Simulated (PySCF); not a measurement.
# NaSb⁺: basis, grid and Hamiltonian, part 3 of 4

PySCF 2.14.0; each run moves one setting of the base script, with the edits that it forces. The steps go on from the part before.

## Step 5: Lanl2dz

Variant 3 changes basis set: crenbl → lanl2dz. The core potential changes with it: totals don't compare.

Input file input.py:

```python
from pyscf import gto, scf
from pyscf.geomopt.geometric_solver import optimize

mol = gto.M(
    atom='Na 0 0 0; Sb 0 0 2.888',
    basis='lanl2dz',
    ecp={'Na': 'lanl2dz', 'Sb': 'lanl2dz'},
    charge=1,
    spin=1,
    verbose=4,
)
mf = scf.UHF(mol)
mf.kernel()
mol_eq = optimize(mf, maxsteps=30)
print('optimised geometry (angstrom)')
print(mol_eq.tostring('raw'))
print('orbital energies (hartree):', [e[max(0, n-3):n+3].round(4) for e, n in zip(mf.mo_energy, mol.nelec)])
```

Started as:

```sh
$ OMP_NUM_THREADS=1 python input.py
```

What it wrote:

```text
[... 4 set-up lines left out, the same as in an earlier log ...]
[INPUT] num. electrons = 5
[... 8 set-up lines left out, the same as in an earlier log ...]
nuclear repulsion = 0.916165531371191
number of shells = 8
number of NR pGTOs = 24
number of NR cGTOs = 16
basis = lanl2dz
ecp = {'Na': 'lanl2dz', 'Sb': 'lanl2dz'}
[... 1 set-up line left out, the same as in an earlier log ...]
******** <class 'pyscf.scf.uhf.UHF'> ********
method = UHF
[... 12 set-up lines left out, the same as in an earlier log ...]
number electrons alpha = 3  beta = 2
[... 1 set-up line left out, the same as in an earlier log ...]
init E= 0.433782735998606

[... the frontier-level lines of each cycle are left out ...]

cycle= 1 E= -4.91833115986979  delta_E= -5.35  |g|= 0.384  |ddm|= 2.09
cycle= 2 E= -5.19106725449712  delta_E= -0.273  |g|= 0.0623  |ddm|= 0.781
cycle= 3 E= -5.19795922478908  delta_E= -0.00689  |g|= 0.0132  |ddm|= 0.171
cycle= 4 E= -5.19850630943876  delta_E= -0.000547  |g|= 0.00259  |ddm|= 0.0465
cycle= 5 E= -5.19853447971068  delta_E= -2.82e-05  |g|= 0.00068  |ddm|= 0.0104
cycle= 6 E= -5.19853657577096  delta_E= -2.1e-06  |g|= 0.000219  |ddm|= 0.00362
cycle= 7 E= -5.19853684957675  delta_E= -2.74e-07  |g|= 5.82e-05  |ddm|= 0.0014
cycle= 8 E= -5.19853686576859  delta_E= -1.62e-08  |g|= 8.92e-06  |ddm|= 0.000383
cycle= 9 E= -5.19853686609236  delta_E= -3.24e-10  |g|= 9.04e-07  |ddm|= 4.61e-05
Extra cycle  E= -5.19853686609432  delta_E= -1.96e-12  |g|= 3.5e-07  |ddm|= 2.62e-06
converged SCF energy = -5.19853686609432  <S^2> = 0.7514051  2S+1 = 2.0014046
Create scanner for <class 'pyscf.grad.uhf.Gradients'>
Create scanner for <class 'pyscf.scf.uhf.UHF'>
input.py

Current date and time:

#|     Arguments passed to driver run_optimizer():      |#
logIni                    <dir>
maxiter                   30
----------------------------------------------------------
Custom engine selected.
Bonds will be generated from interatomic distances less than 1.20 times sum of covalent radii
Creating artificial bond to isolated atom: 1-2
Creating artificial bond to isolated atom: 2-1
6 internal coordinates being used (instead of 6 Cartesians)
Internal coordinate system (atoms numbered from 1):
Distance 1-2
Translation-X 1-2
Translation-Y 1-2
Translation-Z 1-2
Rotation-A 1-2
Rotation-B 1-2
Rotation-C 1-2
> ===== Optimization Info: ====
> Job type: Energy minimization
> Maximum number of optimization cycles: 30
> Initial / maximum trust radius (Angstrom): 0.100 / 0.300
> Convergence Criteria:
> Will converge when all 5 criteria are reached:
>  |Delta-E| < 1.00e-06
>  RMS-Grad  < 3.00e-04
>  Max-Grad  < 4.50e-04
>  RMS-Disp  < 1.20e-03
>  Max-Disp  < 1.80e-03
> === End Optimization Info ===

Geometry optimization cycle 1
Cartesian coordinates (Angstrom)
 Atom        New coordinates             dX        dY        dZ
  Na   0.000000   0.000000   0.000000    0.000000  0.000000  0.000000
  Sb   0.000000   0.000000   2.888000    0.000000  0.000000  0.000000

WARN: Mole.unit (angstrom) is changed to Bohr

New geometry
   1 Na     0.000000000000   0.000000000000   0.000000000000 AA    0.000000000000   0.000000000000   0.000000000000 Bohr
   2 Sb     0.000000000000   0.000000000000   2.888000000000 AA    0.000000000000   0.000000000000   5.457529047744 Bohr

******** <class 'pyscf.scf.hf.UHF_Scanner'> ********
method = UHF_Scanner
initial guess = minao
damping factor = 0
level_shift factor = 0
DIIS = <class 'pyscf.scf.diis.CDIIS'>
diis_start_cycle = 1
diis_space = 8
diis_damp = 0
SCF conv_tol = 1e-09
SCF conv_tol_grad = None
SCF max_cycles = 50
direct_scf = True
direct_scf_tol = 1e-13
number electrons alpha = 3  beta = 2
Set gradient conv threshold to 3.16228e-05
init E= -5.19853686609432
cycle= 1 E= -5.19853686609464  delta_E= -3.23e-13  |g|= 1.46e-07  |ddm|= 1.04e-06
Extra cycle  E= -5.1985368660947  delta_E= -6.22e-14  |g|= 6.7e-08  |ddm|= 4.49e-07
converged SCF energy = -5.1985368660947  <S^2> = 0.75140504  2S+1 = 2.0014045

******** <class 'pyscf.grad.rhf.Gradients_Scanner'> for <class 'pyscf.scf.hf.UHF_Scanner'> ********
unit = Eh/Bohr
--------------- UHF_Scanner gradients ---------------
         x                y                z
0 Na     0.0000000000    -0.0000000000     0.0245743500
1 Sb    -0.0000000000     0.0000000000    -0.0245743500
----------------------------------------------
cycle 1: E = -5.19853686609  dE = -5.19854  norm(grad) = 0.0347534
Step    0 : Gradient = 2.457e-02/2.457e-02 (rms/max) Energy = -5.1985368661
Hessian Eigenvalues: 5.00000e-02 5.00000e-02 5.00000e-02 ... 5.00000e-02 5.00000e-02 1.00000e-01

Geometry optimization cycle 2
Cartesian coordinates (Angstrom)
 Atom        New coordinates             dX        dY        dZ
  Na  -0.000000   0.000000  -0.065021   -0.000000  0.000000 -0.065021
  Sb   0.000000  -0.000000   2.953021    0.000000 -0.000000  0.065021
New geometry
   1 Na    -0.000000000000   0.000000000000  -0.065020929913 AA   -0.000000000000   0.000000000000  -0.122871749899 Bohr
   2 Sb     0.000000000000  -0.000000000000   2.953020929913 AA    0.000000000000  -0.000000000000   5.580400797643 Bohr

******** <class 'pyscf.scf.hf.UHF_Scanner'> ********
method = UHF_Scanner
initial guess = minao
damping factor = 0
level_shift factor = 0
DIIS = <class 'pyscf.scf.diis.CDIIS'>
diis_start_cycle = 1
diis_space = 8
diis_damp = 0
SCF conv_tol = 1e-09
SCF conv_tol_grad = None
SCF max_cycles = 50
direct_scf = True
direct_scf_tol = 1e-13
number electrons alpha = 3  beta = 2
Set gradient conv threshold to 3.16228e-05
init E= -5.19377905303081
cycle= 1 E= -5.20328132908731  delta_E= -0.0095  |g|= 0.00343  |ddm|= 0.0465
cycle= 2 E= -5.20329238311725  delta_E= -1.11e-05  |g|= 0.000448  |ddm|= 0.00926
cycle= 3 E= -5.20329276240634  delta_E= -3.79e-07  |g|= 0.000116  |ddm|= 0.00151
cycle= 4 E= -5.2032928241046  delta_E= -6.17e-08  |g|= 5.19e-05  |ddm|= 0.000521
cycle= 5 E= -5.20329284051554  delta_E= -1.64e-08  |g|= 1.34e-05  |ddm|= 0.000354
cycle= 6 E= -5.20329284159398  delta_E= -1.08e-09  |g|= 1.28e-06  |ddm|= 9.85e-05
cycle= 7 E= -5.20329284160016  delta_E= -6.18e-12  |g|= 1.84e-07  |ddm|= 6.55e-06
Extra cycle  E= -5.20329284160024  delta_E= -8.08e-14  |g|= 7.64e-08  |ddm|= 5.64e-07
converged SCF energy = -5.20329284160024  <S^2> = 0.75177965  2S+1 = 2.0017789

******** <class 'pyscf.grad.rhf.Gradients_Scanner'> for <class 'pyscf.scf.hf.UHF_Scanner'> ********
unit = Eh/Bohr
--------------- UHF_Scanner gradients ---------------
         x                y                z
0 Na     0.0000000000     0.0000000000     0.0146747677
1 Sb    -0.0000000000    -0.0000000000    -0.0146747677
----------------------------------------------
cycle 2: E = -5.2032928416  dE = -0.00475598  norm(grad) = 0.0207533
Step    1 : Displace = 6.502e-02/6.502e-02 (rms/max) Trust = 1.000e-01 (=) Grad = 1.467e-02/1.467e-02 (rms/max) E (change) = -5.2032928416 (-4.756e-03) Quality = 1.575
Hessian Eigenvalues: 4.02842e-02 5.00000e-02 5.00000e-02 ... 5.00000e-02 5.00000e-02 5.00000e-02

Geometry optimization cycle 3
Cartesian coordinates (Angstrom)
 Atom        New coordinates             dX        dY        dZ
  Na   0.000000   0.000000  -0.161406    0.000000  0.000000 -0.096385
  Sb  -0.000000  -0.000000   3.049406   -0.000000 -0.000000  0.096385
New geometry
   1 Na     0.000000000000   0.000000000000  -0.161405505949 AA    0.000000000000   0.000000000000  -0.305012201241 Bohr
   2 Sb    -0.000000000000  -0.000000000000   3.049405505949 AA   -0.000000000000  -0.000000000000   5.762541248985 Bohr

******** <class 'pyscf.scf.hf.UHF_Scanner'> ********
method = UHF_Scanner
initial guess = minao
damping factor = 0
level_shift factor = 0
DIIS = <class 'pyscf.scf.diis.CDIIS'>
diis_start_cycle = 1
diis_space = 8
diis_damp = 0
SCF conv_tol = 1e-09
SCF conv_tol_grad = None
SCF max_cycles = 50
direct_scf = True
direct_scf_tol = 1e-13
number electrons alpha = 3  beta = 2
Set gradient conv threshold to 3.16228e-05
init E= -5.19123157172278
cycle= 1 E= -5.20668887895554  delta_E= -0.0155  |g|= 0.00466  |ddm|= 0.0596
cycle= 2 E= -5.2067126799296  delta_E= -2.38e-05  |g|= 0.000664  |ddm|= 0.0137
cycle= 3 E= -5.20671356672154  delta_E= -8.87e-07  |g|= 0.000172  |ddm|= 0.0025
cycle= 4 E= -5.20671371494108  delta_E= -1.48e-07  |g|= 8.3e-05  |ddm|= 0.000789
cycle= 5 E= -5.20671376207071  delta_E= -4.71e-08  |g|= 2.16e-05  |ddm|= 0.000604
cycle= 6 E= -5.20671376507059  delta_E= -3e-09  |g|= 3.14e-06  |ddm|= 0.000164
cycle= 7 E= -5.20671376511063  delta_E= -4e-11  |g|= 3.73e-07  |ddm|= 1.65e-05
Extra cycle  E= -5.20671376511098  delta_E= -3.46e-13  |g|= 1.5e-07  |ddm|= 1.07e-06
converged SCF energy = -5.20671376511098  <S^2> = 0.75248296  2S+1 = 2.0024814

******** <class 'pyscf.grad.rhf.Gradients_Scanner'> for <class 'pyscf.scf.hf.UHF_Scanner'> ********
unit = Eh/Bohr
--------------- UHF_Scanner gradients ---------------
         x                y                z
0 Na    -0.0000000000     0.0000000000     0.0049196879
1 Sb     0.0000000000    -0.0000000000    -0.0049196879
----------------------------------------------
cycle 3: E = -5.20671376511  dE = -0.00342092  norm(grad) = 0.00695749
Step    2 : Displace = 9.638e-02/9.638e-02 (rms/max) Trust = 1.414e-01 (+) Grad = 4.920e-03/4.920e-03 (rms/max) E (change) = -5.2067137651 (-3.421e-03) Quality = 1.280
Hessian Eigenvalues: 2.67790e-02 5.00000e-02 5.00000e-02 ... 5.00000e-02 5.00000e-02 5.00000e-02

Geometry optimization cycle 4
Cartesian coordinates (Angstrom)
 Atom        New coordinates             dX        dY        dZ
  Na   0.000000   0.000000  -0.210014    0.000000 -0.000000 -0.048609
  Sb  -0.000000  -0.000000   3.098014   -0.000000  0.000000  0.048609
New geometry
   1 Na     0.000000000000   0.000000000000  -0.210014235782 AA    0.000000000000   0.000000000000  -0.396869387887 Bohr
   2 Sb    -0.000000000000  -0.000000000000   3.098014235782 AA   -0.000000000000  -0.000000000000   5.854398435631 Bohr

******** <class 'pyscf.scf.hf.UHF_Scanner'> ********
method = UHF_Scanner
initial guess = minao
damping factor = 0
level_shift factor = 0
DIIS = <class 'pyscf.scf.diis.CDIIS'>
diis_start_cycle = 1
diis_space = 8
diis_damp = 0
SCF conv_tol = 1e-09
SCF conv_tol_grad = None
SCF max_cycles = 50
direct_scf = True
direct_scf_tol = 1e-13
number electrons alpha = 3  beta = 2
Set gradient conv threshold to 3.16228e-05
init E= -5.19946155205315
cycle= 1 E= -5.20729317450865  delta_E= -0.00783  |g|= 0.00217  |ddm|= 0.0269
cycle= 2 E= -5.20729874082862  delta_E= -5.57e-06  |g|= 0.000326  |ddm|= 0.00658
cycle= 3 E= -5.20729896312443  delta_E= -2.22e-07  |g|= 8.41e-05  |ddm|= 0.00128
cycle= 4 E= -5.20729899984055  delta_E= -3.67e-08  |g|= 4.1e-05  |ddm|= 0.000391
cycle= 5 E= -5.20729901188711  delta_E= -1.2e-08  |g|= 1.16e-05  |ddm|= 0.000299
cycle= 6 E= -5.20729901278799  delta_E= -9.01e-10  |g|= 2e-06  |ddm|= 8.97e-05
Extra cycle  E= -5.20729901280006  delta_E= -1.21e-11  |g|= 9.47e-07  |ddm|= 5.83e-06
converged SCF energy = -5.20729901280006  <S^2> = 0.75289905  2S+1 = 2.002897

******** <class 'pyscf.grad.rhf.Gradients_Scanner'> for <class 'pyscf.scf.hf.UHF_Scanner'> ********
unit = Eh/Bohr
--------------- UHF_Scanner gradients ---------------
         x                y                z
0 Na    -0.0000000000     0.0000000000     0.0015983632
1 Sb     0.0000000000    -0.0000000000    -0.0015983632
----------------------------------------------
cycle 4: E = -5.2072990128  dE = -0.000585248  norm(grad) = 0.00226043
Step    3 : Displace = 4.861e-02/4.861e-02 (rms/max) Trust = 2.000e-01 (+) Grad = 1.598e-03/1.598e-03 (rms/max) E (change) = -5.2072990128 (-5.852e-04) Quality = 1.295
Hessian Eigenvalues: 1.80787e-02 5.00000e-02 5.00000e-02 ... 5.00000e-02 5.00000e-02 5.00000e-02

Geometry optimization cycle 5
Cartesian coordinates (Angstrom)
 Atom        New coordinates             dX        dY        dZ
  Na   0.000000  -0.000000  -0.233407    0.000000 -0.000000 -0.023393
  Sb  -0.000000   0.000000   3.121407   -0.000000  0.000000  0.023393
New geometry
   1 Na     0.000000000000  -0.000000000000  -0.233406830388 AA    0.000000000000  -0.000000000000  -0.441074985035 Bohr
   2 Sb    -0.000000000000   0.000000000000   3.121406830388 AA   -0.000000000000   0.000000000000   5.898604032779 Bohr

******** <class 'pyscf.scf.hf.UHF_Scanner'> ********
method = UHF_Scanner
initial guess = minao
damping factor = 0
level_shift factor = 0
DIIS = <class 'pyscf.scf.diis.CDIIS'>
diis_start_cycle = 1
diis_space = 8
diis_damp = 0
SCF conv_tol = 1e-09
SCF conv_tol_grad = None
SCF max_cycles = 50
direct_scf = True
direct_scf_tol = 1e-13
number electrons alpha = 3  beta = 2
Set gradient conv threshold to 3.16228e-05
init E= -5.20363279347804
cycle= 1 E= -5.20738001080352  delta_E= -0.00375  |g|= 0.001  |ddm|= 0.0123
cycle= 2 E= -5.20738123991136  delta_E= -1.23e-06  |g|= 0.000155  |ddm|= 0.00308
cycle= 3 E= -5.20738129084188  delta_E= -5.09e-08  |g|= 3.96e-05  |ddm|= 0.000617
cycle= 4 E= -5.20738129905469  delta_E= -8.21e-09  |g|= 1.93e-05  |ddm|= 0.000184
cycle= 5 E= -5.20738130175965  delta_E= -2.7e-09  |g|= 5.84e-06  |ddm|= 0.000139
cycle= 6 E= -5.20738130199251  delta_E= -2.33e-10  |g|= 1.04e-06  |ddm|= 4.57e-05
Extra cycle  E= -5.20738130199578  delta_E= -3.27e-12  |g|= 5.05e-07  |ddm|= 3.02e-06
converged SCF energy = -5.20738130199578  <S^2> = 0.75311213  2S+1 = 2.0031097

******** <class 'pyscf.grad.rhf.Gradients_Scanner'> for <class 'pyscf.scf.hf.UHF_Scanner'> ********
unit = Eh/Bohr
--------------- UHF_Scanner gradients ---------------
         x                y                z
0 Na    -0.0000000000     0.0000000000     0.0002918674
1 Sb     0.0000000000    -0.0000000000    -0.0002918674
----------------------------------------------
cycle 5: E = -5.207381302  dE = -8.22892e-05  norm(grad) = 0.000412763
Step    4 : Displace = 2.339e-02/2.339e-02 (rms/max) Trust = 2.828e-01 (+) Grad = 2.919e-04/2.919e-04 (rms/max) E (change) = -5.2073813020 (-8.229e-05) Quality = 1.165
Hessian Eigenvalues: 1.47775e-02 5.00000e-02 5.00000e-02 ... 5.00000e-02 5.00000e-02 5.00000e-02

Geometry optimization cycle 6
Cartesian coordinates (Angstrom)
 Atom        New coordinates             dX        dY        dZ
  Na   0.000000  -0.000000  -0.238633    0.000000 -0.000000 -0.005226
  Sb  -0.000000   0.000000   3.126633   -0.000000  0.000000  0.005226
New geometry
   1 Na     0.000000000000  -0.000000000000  -0.238632668689 AA    0.000000000000  -0.000000000000  -0.450950388196 Bohr
   2 Sb    -0.000000000000   0.000000000000   3.126632668689 AA   -0.000000000000   0.000000000000   5.908479435940 Bohr

******** <class 'pyscf.scf.hf.UHF_Scanner'> ********
method = UHF_Scanner
initial guess = minao
damping factor = 0
level_shift factor = 0
DIIS = <class 'pyscf.scf.diis.CDIIS'>
diis_start_cycle = 1
diis_space = 8
diis_damp = 0
SCF conv_tol = 1e-09
SCF conv_tol_grad = None
SCF max_cycles = 50
direct_scf = True
direct_scf_tol = 1e-13
number electrons alpha = 3  beta = 2
Set gradient conv threshold to 3.16228e-05
init E= -5.20655368127949
cycle= 1 E= -5.20738433483775  delta_E= -0.000831  |g|= 0.00022  |ddm|= 0.00268
cycle= 2 E= -5.20738439464902  delta_E= -5.98e-08  |g|= 3.43e-05  |ddm|= 0.000679
cycle= 3 E= -5.20738439716072  delta_E= -2.51e-09  |g|= 8.78e-06  |ddm|= 0.000137
cycle= 4 E= -5.2073843975644  delta_E= -4.04e-10  |g|= 4.26e-06  |ddm|= 4.09e-05
Extra cycle  E= -5.20738439763846  delta_E= -7.41e-11  |g|= 2.96e-06  |ddm|= 1.26e-05
converged SCF energy = -5.20738439763846  <S^2> = 0.75315718  2S+1 = 2.0031547

******** <class 'pyscf.grad.rhf.Gradients_Scanner'> for <class 'pyscf.scf.hf.UHF_Scanner'> ********
unit = Eh/Bohr
--------------- UHF_Scanner gradients ---------------
         x                y                z
0 Na    -0.0000000000     0.0000000000     0.0000228947
1 Sb     0.0000000000    -0.0000000000    -0.0000228947
----------------------------------------------
cycle 6: E = -5.20738439764  dE = -3.09564e-06  norm(grad) = 3.2378e-05
Step    5 : Displace = 5.226e-03/5.226e-03 (rms/max) Trust = 3.000e-01 (+) Grad = 2.289e-05/2.289e-05 (rms/max) E (change) = -5.2073843976 (-3.096e-06) Quality = 1.074
Hessian Eigenvalues: 1.36183e-02 5.00000e-02 5.00000e-02 ... 5.00000e-02 5.00000e-02 5.00000e-02

Geometry optimization cycle 7
Cartesian coordinates (Angstrom)
 Atom        New coordinates             dX        dY        dZ
  Na   0.000000  -0.000000  -0.239077    0.000000 -0.000000 -0.000445
  Sb  -0.000000   0.000000   3.127077   -0.000000  0.000000  0.000445
New geometry
   1 Na     0.000000000000  -0.000000000000  -0.239077487385 AA    0.000000000001  -0.000000000000  -0.451790973708 Bohr
   2 Sb    -0.000000000000   0.000000000000   3.127077487385 AA   -0.000000000001   0.000000000000   5.909320021452 Bohr

******** <class 'pyscf.scf.hf.UHF_Scanner'> ********
method = UHF_Scanner
initial guess = minao
damping factor = 0
level_shift factor = 0
DIIS = <class 'pyscf.scf.diis.CDIIS'>
diis_start_cycle = 1
diis_space = 8
diis_damp = 0
SCF conv_tol = 1e-09
SCF conv_tol_grad = None
SCF max_cycles = 50
direct_scf = True
direct_scf_tol = 1e-13
number electrons alpha = 3  beta = 2
Set gradient conv threshold to 3.16228e-05
init E= -5.20731386809899
cycle= 1 E= -5.20738441681514  delta_E= -7.05e-05  |g|= 1.89e-05  |ddm|= 0.000228
cycle= 2 E= -5.20738441728774  delta_E= -4.73e-10  |g|= 3.64e-06  |ddm|= 5.83e-05
Extra cycle  E= -5.20738441732517  delta_E= -3.74e-11  |g|= 1.8e-06  |ddm|= 1.21e-05
converged SCF energy = -5.20738441732517  <S^2> = 0.75316292  2S+1 = 2.0031604

******** <class 'pyscf.grad.rhf.Gradients_Scanner'> for <class 'pyscf.scf.hf.UHF_Scanner'> ********
unit = Eh/Bohr
--------------- UHF_Scanner gradients ---------------
         x                y                z
0 Na    -0.0000000000     0.0000000000     0.0000003108
1 Sb     0.0000000000    -0.0000000000    -0.0000003108
----------------------------------------------
cycle 7: E = -5.20738441733  dE = -1.96867e-08  norm(grad) = 4.396e-07
Step    6 : Displace = 4.448e-04/4.448e-04 (rms/max) Trust = 3.000e-01 (=) Grad = 3.108e-07/3.108e-07 (rms/max) E (change) = -5.2073844173 (-1.969e-08) Quality = 1.023
Hessian Eigenvalues: 1.36183e-02 5.00000e-02 5.00000e-02 ... 5.00000e-02 5.00000e-02 5.00000e-02
Converged! =D

    #| If this code has benefited your research, please support us by citing: |#
    #| Wang, L.-P.; Song, C.C. (2016) "Geometry optimization made simple with |#
    #| translation and rotation coordinates", J. Chem, Phys. 144, 214108.     |#
    #|                                     |#
optimised geometry (angstrom)
Na          0.00000000       -0.00000000       -0.23907749
Sb         -0.00000000        0.00000000        3.12707749
orbital energies (hartree): [array([-0.8442, -0.497 , -0.4739, -0.2213, -0.1395, -0.089 ]), array([-0.7638, -0.4503, -0.2022, -0.1664, -0.1385])]
```

Wall time 1.7 s (1 thread of Arm Neoverse V1, shared host).

This run: at the starting geometry E(SCF) = -5.198537 Eh, 9 cycles, ⟨S²⟩ = 0.751, optimised bond 3.366 Å in 7 steps; the optimisation lowers the energy by 0.241 eV.

Relaxation path:

| step | energy from step 1 (hartree) |
| --- | --- |
| 1 | 0.000000 |
| 2 | -0.004756 |
| 3 | -0.008177 |
| 4 | -0.008762 |
| 5 | -0.008844 |
| 6 | -0.008848 |
| 7 | -0.008848 |

The bond:

| bond | before (Å) | after (Å) | change (Å) |
| --- | --- | --- | --- |
| Na1–Sb2 | 2.888 | 3.366 | +0.478 |

[end of part 3 of 4]
